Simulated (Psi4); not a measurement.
# GaH3 (SMILES [GaH3]): MP3/def2-TZVPPD

Aim: the vertical singlet–triplet gap of GaH3 at MP3/def2-TZVPPD, from 2 runs. 

Program for the calculation: Psi4 1.11.

### 1 The system as given

GaH3: 4 atoms, total charge 0, spin state singlet. As SMILES, `[GaH3]`. The shape is that of a PBE0-D4/def2-TZVP optimisation.

Bond lengths: Ga1–H2 1.568 Å, Ga1–H3 1.568 Å, Ga1–H4 1.568 Å. Angles: H2–Ga1–H3 120.0°, H2–Ga1–H4 120.0°, H3–Ga1–H4 120.0°.

### 2 A single-point energy at MP3/def2-TZVPPD

File calc.inp:

```
memory 2.2 GB

molecule {
  0 1
  Ga
  H 1 1.568434
  H 1 1.568404 2 119.9994
  H 1 1.568358 3 120.00294 2 179.88964
  symmetry c1
}

set {
  basis           def2-TZVPPD
  puream          true
  e_convergence   1e-09
  d_convergence   1e-08
  scf_type        pk
  num_frozen_docc 9
  mp_type         conv
}

energy_value = energy("mp3")
```

Launch:

```console
psi4 -i calc.inp -o calc.out -n 1
```

calc.out:

```text
[...]
  Running in c1 symmetry.
[...]
  Nuclear repulsion =   31.962563877615406
[...]
  Multiplicity = 1
[...]
  Nalpha       = 17
  Nbeta        = 17
[...]
    Number of basis functions: 105
[...]
   @RHF iter   1: -1923.32463537646504   -2.65166e+00   2.85012e-02 DIIS/ADIIS
[...]
   @RHF iter  10: -1924.96418546196878   -3.18323e-12   1.37412e-09 DIIS
[...]
    Orbital Energies [Eh]
    ---------------------
    Doubly Occupied:
       1A   -378.814374     2A    -48.167579     3A    -42.497001
       4A    -42.493325     5A    -42.493324     6A     -6.394173
       7A     -4.490980     8A     -4.483498     9A     -4.483498
      10A     -1.202887    11A     -1.197934    12A     -1.197934
      13A     -1.191316    14A     -1.191315    15A     -0.598691
      16A     -0.428256    17A     -0.428244
[...]
  @RHF Final Energy: -1924.96418546196878
   => Energetics <=
    Nuclear Repulsion Energy =             31.9625638776154055
    One-Electron Energy =               -2750.3448371116228373
    Two-Electron Energy =                 793.4180877720383478
    Total Energy =                      -1924.9641854619690093
[...]
 Multipole Moments:
 ------------------------------------------------------------------------------------
     Multipole            Electronic (a.u.)      Nuclear  (a.u.)        Total (a.u.)
 ------------------------------------------------------------------------------------
 L = 1.  Multiply by 2.5417464519 to convert [e a0] to [Debye]
 Dipole X            :          0.0040635           -0.0025892            0.0014742
 Dipole Y            :         -0.0000379            0.0000171           -0.0000208
 Dipole Z            :         -0.0002175            0.0001236           -0.0000939
 Magnitude           :                                                    0.0014774
[...]
	SCS-MP2 Total Energy (a.u.)        : -1925.20468779952307
	SOS-MP2 Total Energy (a.u.)        : -1925.20216074503924
[...]
	SOS-PI-MP2 Total Energy (a.u.)     : -1925.22046653604457
[...]
	MP2 Total Energy (a.u.)            : -1925.20974190849051
[...]
	SCS-MP3 Total Energy (a.u.)        : -1925.20457822095545
[...]
	MP3 Total Energy (a.u.)            : -1925.20930359422005
[...]
```

Run time: 10 s. Hardware: 1 thread of Intel Xeon Platinum 8488C (Sapphire Rapids), shared host; peak memory 1.1 GiB.

### 3 The triplet

File job.py:

```python
import psi4

psi4.set_memory(2200000000)
psi4.set_num_threads(1)
psi4.set_output_file('run.log', False)

geom = psi4.geometry("""
0 3
Ga
H 1 1.568434
H 1 1.568404 2 119.9994
H 1 1.568358 3 120.00294 2 179.88964
units angstrom
symmetry c1
no_reorient
no_com
""")

psi4.set_options({
    'basis': 'def2-TZVPPD',
    'reference': 'uhf',
    'puream': True,
    'e_convergence': 1e-09,
    'd_convergence': 1e-08,
    'scf_type': 'pk',
    'num_frozen_docc': 9,
    'maxiter': 100,
    'mp_type': 'conv',
})

result = psi4.energy('mp3')
print('E =', round(result, 9))
```

Launch:

```console
python job.py
```

run.log:

```text
[...]
  Running in c1 symmetry.
[...]
  Nuclear repulsion =   31.962563877615406
[...]
  Multiplicity = 3
[...]
  Nalpha       = 18
  Nbeta        = 16
[...]
    Number of basis functions: 105
[...]
   @UHF iter   1: -1923.04950686000325   -2.37653e+00   2.88176e-02 DIIS/ADIIS
[...]
   @UHF iter  19: -1924.78249818366976   -4.16094e-11   9.08894e-09 DIIS
[...]
   @S^2 Observed:                2.007321533E+00
[...]
    Orbital Energies [Eh]
    ---------------------
    Alpha Occupied:
       1A   -378.828509     2A    -48.181771     3A    -42.510679
       4A    -42.510223     5A    -42.507110     6A     -6.409190
       7A     -4.506598     8A     -4.501930     9A     -4.496173
      10A     -1.222693    11A     -1.212826    12A     -1.211123
      13A     -1.204794    14A     -1.203836    15A     -0.743138
      16A     -0.539581    17A     -0.441655    18A     -0.223751
    Alpha Virtual:
      19A      0.050463    20A      0.077129    21A      0.091530
      22A      0.106961    23A      0.111082    24A      0.118425
      25A      0.131874    26A      0.159506    27A      0.179433
[...]
  @UHF Final Energy: -1924.78249818366976
   => Energetics <=
    Nuclear Repulsion Energy =             31.9625638776154055
    One-Electron Energy =               -2749.6028292218688875
    Two-Electron Energy =                 792.8577671605834212
    Total Energy =                      -1924.7824981836697589
  UHF NO Occupations:
  HONO-2 :   16  A 1.9970274
  HONO-1 :   17  A 1.0000000
[...]
 Multipole Moments:
 ------------------------------------------------------------------------------------
     Multipole            Electronic (a.u.)      Nuclear  (a.u.)        Total (a.u.)
 ------------------------------------------------------------------------------------
 L = 1.  Multiply by 2.5417464519 to convert [e a0] to [Debye]
 Dipole X            :          0.0000961           -0.0025892           -0.0024931
 Dipole Y            :         -0.0000396            0.0000171           -0.0000224
 Dipole Z            :          0.8185047            0.0001236            0.8186283
 Magnitude           :                                                    0.8186321
[...]
	SCS-MP2 Total Energy (a.u.)        : -1925.00787505308949
	SOS-MP2 Total Energy (a.u.)        : -1925.00165361693757
[...]
	SOS-PI-MP2 Total Energy (a.u.)     : -1925.01851172718898
[...]
	MP2 Total Energy (a.u.)            : -1925.02031792539378
[...]
	SCS-MP3 Total Energy (a.u.)        : -1925.00727834923759
[...]
	MP3 Total Energy (a.u.)            : -1925.01793110998597
[...]
```

Standard output:

```text
E = -1925.01793111
```

Run time: 20 s. Hardware: 1 thread of Intel Xeon Platinum 8488C (Sapphire Rapids), shared host; peak memory 1.2 GiB.

### 4 Outcome

Level: MP3/def2-TZVPPD, 9 core orbitals frozen.

| quantity | value |
| --- | --- |
| singlet: total energy | -1925.20930 Eh |
| singlet: HOMO energy (Hartree–Fock orbitals) | -11.65 eV |
| singlet: LUMO energy (Hartree–Fock orbitals) | 0.94 eV |
| singlet: HOMO–LUMO gap (Hartree–Fock orbitals) | 12.59 eV |
| singlet: correlation energy (9 core orbitals frozen) | -245.1 mEh |
| triplet: total energy | -1925.01793 Eh |
| triplet: HOMO energy (Hartree–Fock orbitals) (highest over α and β) | -6.09 eV |
| triplet: LUMO energy (Hartree–Fock orbitals) (lowest over α and β) | -3.05 eV |
| triplet: correlation energy (9 core orbitals frozen) | -235.4 mEh |
| triplet: ⟨S²⟩ of the reference determinant | 2.007 |
| vertical energy of the triplet above the singlet | 5.208 eV |

What this shows: At this shape the triplet lies 5.21 eV (120 kcal/mol) above the singlet.
